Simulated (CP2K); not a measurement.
**GFN2-xTB run of Si2H4F2 (SMILES F[SiH2][SiH2]F)**

Aim: the energy change on altering one bond length of Si2H4F2 at GFN2-xTB, from 2 runs. 

The calculation is run with CP2K 2026.2.

4 further runs of the same task are left out: 4 set aside as unsound or not needed. Runs told in other sessions of the task aren't counted.

## Step 1: The system as given

Si2H4F2: 8 atoms, total charge 0, spin state singlet. As SMILES, `F[SiH2][SiH2]F`. Geometry: relaxed at PBE0-D4/def2-TZVP. This is one conformer, not always the lowest.

Bond lengths: F1–Si2 1.605 Å, Si2–Si3 2.350 Å, Si3–F4 1.605 Å, Si2–H5 1.485 Å, Si2–H6 1.487 Å, Si3–H7 1.487 Å, Si3–H8 1.485 Å. Some angles: F1–Si2–Si3 110.4°, Si2–Si3–F4 110.4°, F1–Si2–H5 108.0°, F1–Si2–H6 108.1°, Si3–Si2–H5 111.7°, Si3–Si2–H6 109.2°, Si2–Si3–H7 109.2°, Si2–Si3–H8 111.7°, F4–Si3–H7 108.1°, F4–Si3–H8 108.0°.

## Step 2: A single-point energy at GFN2-xTB

molecule.xyz reads:

```xyz
8

F     -1.934800     1.205800    -0.274500
Si    -0.357800     1.128100     0.012400
Si     0.358600    -1.109600     0.044100
F      0.281000    -1.742000    -1.428800
H      0.340100     1.914200    -1.037000
H     -0.099800     1.743700     1.341600
H      1.774800    -1.164000     0.495400
H     -0.477100    -1.941900     0.946800
```

qs.inp reads:

```
&GLOBAL
 PROJECT qs
 RUN_TYPE ENERGY
 PRINT_LEVEL MEDIUM
&END GLOBAL

&FORCE_EVAL
 METHOD QUICKSTEP
 &DFT
  CHARGE 0
  MULTIPLICITY 1
  &QS
   METHOD XTB
   EPS_DEFAULT 1.0E-10
   &XTB
    GFN_TYPE TBLITE
    &TBLITE
     METHOD GFN2
    &END TBLITE
    CHECK_ATOMIC_CHARGES F
   &END XTB
  &END QS
  &POISSON
   PERIODIC NONE
   POISSON_SOLVER ANALYTIC
  &END POISSON
  &SCF
   SCF_GUESS ATOMIC
   EPS_SCF 1.0E-06
   MAX_SCF 150
   ADDED_MOS 2
   &DIAGONALIZATION
    ALGORITHM STANDARD
   &END DIAGONALIZATION
   &MIXING
    METHOD DIRECT_P_MIXING
    ALPHA 0.4
   &END MIXING
   &SMEAR ON
    METHOD FERMI_DIRAC
    ELECTRONIC_TEMPERATURE [K] 300
   &END SMEAR
  &END SCF
  &PRINT
   &MOMENTS
    PERIODIC F
    REFERENCE COM
    MAX_MOMENT 1
   &END MOMENTS
   &MO ON
    ENERGIES T
    OCCUPATION_NUMBERS T
    NDIGITS 6
    &EACH
     QS_SCF 0
    &END EACH
    ADD_LAST NUMERIC
   &END MO
   &HIRSHFELD OFF
   &END HIRSHFELD
  &END PRINT
 &END DFT
 &SUBSYS
  &CELL
   ABC [angstrom] 11.7 11.9 10.8
   PERIODIC NONE
  &END CELL
  &TOPOLOGY
   COORD_FILE_NAME molecule.xyz
   COORD_FILE_FORMAT XYZ
   &CENTER_COORDINATES
   &END CENTER_COORDINATES
  &END TOPOLOGY
 &END SUBSYS
&END FORCE_EVAL
```

Started as:

```bash
$ OMP_NUM_THREADS=1 cp2k.psmp qs.inp > qs.out
```

Log:

```text
CP2K| version string:                                       CP2K version 2026.2
[...]
 GLOBAL| Method name                                                        CP2K
[...]
 GLOBAL| Run type                                                         ENERGY
[...]
                             - Atoms:                                          8
[...]
                             - Spherical basis functions:                     30
[...]
 Number of electrons:                                                         26
[...]
  *** SCF run converged in    15 steps ***
[...]
  Fermi energy:                                                -0.24594765515490
[...]
 TB_DIPOLE| Moment [Debye]          1.32364883       0.44387405       1.40824349
 TB_DIPOLE| Derivative [a.u.]       0.00000000       0.00000000       0.00000000
[...]
 ENERGY| Total FORCE_EVAL ( QS ) energy [hartree]            -15.083354454142691
[...]
```

Run time: 0.99 s. Hardware: 1 thread of Intel Xeon Platinum 8259CL at 2.50GHz (Skylake/Cascade Lake), shared host; peak memory 0.19 GiB.

## Step 3: The distorted shape

molecule.xyz reads:

```xyz
8

F     -1.809470     1.330620    -0.409878
Si    -0.232470     1.252920    -0.122978
Si     0.483930    -0.984780    -0.091278
F      0.406330    -1.617180    -1.564178
H      0.465430     2.039020    -1.172378
H      0.025530     1.868520     1.206222
H      1.900130    -1.039180     0.360022
H     -0.477100    -1.941900     0.946800
```

mol.inp reads:

```
&GLOBAL
   PROJECT mol
   RUN_TYPE ENERGY
   PRINT_LEVEL MEDIUM
&END GLOBAL
&FORCE_EVAL
   METHOD QS
   &DFT
      CHARGE 0
      MULTIPLICITY 1
      &QS
         METHOD XTB
         EPS_DEFAULT 1.0E-10
         &XTB
            GFN_TYPE TBLITE
            &TBLITE
               METHOD GFN2
            &END TBLITE
            CHECK_ATOMIC_CHARGES F
         &END XTB
      &END QS
      &POISSON
         PERIODIC NONE
         POISSON_SOLVER ANALYTIC
      &END POISSON
      &SCF
         SCF_GUESS ATOMIC
         EPS_SCF 1.0E-06
         MAX_SCF 150
         ADDED_MOS 2
         &DIAGONALIZATION
            ALGORITHM STANDARD
         &END DIAGONALIZATION
         &MIXING
            METHOD DIRECT_P_MIXING
            ALPHA 0.4
         &END MIXING
         &SMEAR ON
            METHOD FERMI_DIRAC
            ELECTRONIC_TEMPERATURE [K] 300
         &END SMEAR
      &END SCF
      &PRINT
         &MOMENTS
            PERIODIC F
            REFERENCE COM
            MAX_MOMENT 1
         &END MOMENTS
         &MO ON
            ENERGIES T
            OCCUPATION_NUMBERS T
            NDIGITS 6
            &EACH
               QS_SCF 0
            &END EACH
            ADD_LAST NUMERIC
         &END MO
         &HIRSHFELD OFF
         &END HIRSHFELD
      &END PRINT
   &END DFT
   # atoms, cell and kinds
   &SUBSYS
      # box in angstrom
      &CELL
         ABC [angstrom] 11.7 12 10.8
         PERIODIC NONE
      &END CELL
      &TOPOLOGY
         COORD_FILE_NAME molecule.xyz
         COORD_FILE_FORMAT XYZ
         &CENTER_COORDINATES
         &END CENTER_COORDINATES
      &END TOPOLOGY
   &END SUBSYS
&END FORCE_EVAL
```

Started as:

```bash
$ OMP_NUM_THREADS=1 cp2k.psmp mol.inp > mol.out
```

Log:

```text
CP2K| version string:                                       CP2K version 2026.2
[...]
 GLOBAL| Method name                                                        CP2K
[...]
 GLOBAL| Run type                                                         ENERGY
[...]
                             - Atoms:                                          8
[...]
                             - Spherical basis functions:                     30
[...]
 Number of electrons:                                                         26
[...]
  *** SCF run converged in    16 steps ***
[...]
  Fermi energy:                                                -0.25480654235835
[...]
 TB_DIPOLE| Moment [Debye]          1.58310907       0.67034239       1.14535960
 TB_DIPOLE| Derivative [a.u.]       0.00000000       0.00000000       0.00000000
[...]
 ENERGY| Total FORCE_EVAL ( QS ) energy [hartree]            -15.071437607418353
[...]
```

Wall time 0.99 s (1 thread of Intel Xeon Platinum 8259CL at 2.50GHz (Skylake/Cascade Lake), shared host); peak memory 0.19 GiB.

## Step 4: Outcome

At GFN2-xTB:

```
                                                          quantity          value
                                         first shape: total energy   -15.08335 Eh
            first shape: dipole moment (from atomic charges alone)         1.98 D
                                          first shape: HOMO energy      -10.33 eV
                                          first shape: LUMO energy       -5.79 eV
                                        first shape: HOMO–LUMO gap        4.54 eV
                                    first shape: dispersion energy  -11.25 kJ/mol
                                     distorted shape: total energy   -15.07144 Eh
        distorted shape: dipole moment (from atomic charges alone)         2.07 D
                                      distorted shape: HOMO energy      -10.38 eV
                                      distorted shape: LUMO energy       -6.04 eV
                                    distorted shape: HOMO–LUMO gap        4.34 eV
                                distorted shape: dispersion energy  -11.99 kJ/mol
energy change with the Si3–H8 bond stretched from 1.485 to 1.708 Å       0.324 eV
```

In words: With the Si3–H8 bond stretched from 1.485 to 1.708 Å the energy rises by 0.32 eV (31.3 kJ/mol). The first shape isn't relaxed at this level, so the change isn't measured from a minimum. The dipole (first shape) comes from point charges on the atoms alone, without atomic dipoles, so it is partial. The dipole (distorted shape) comes from point charges on the atoms alone, without atomic dipoles, so it is partial.
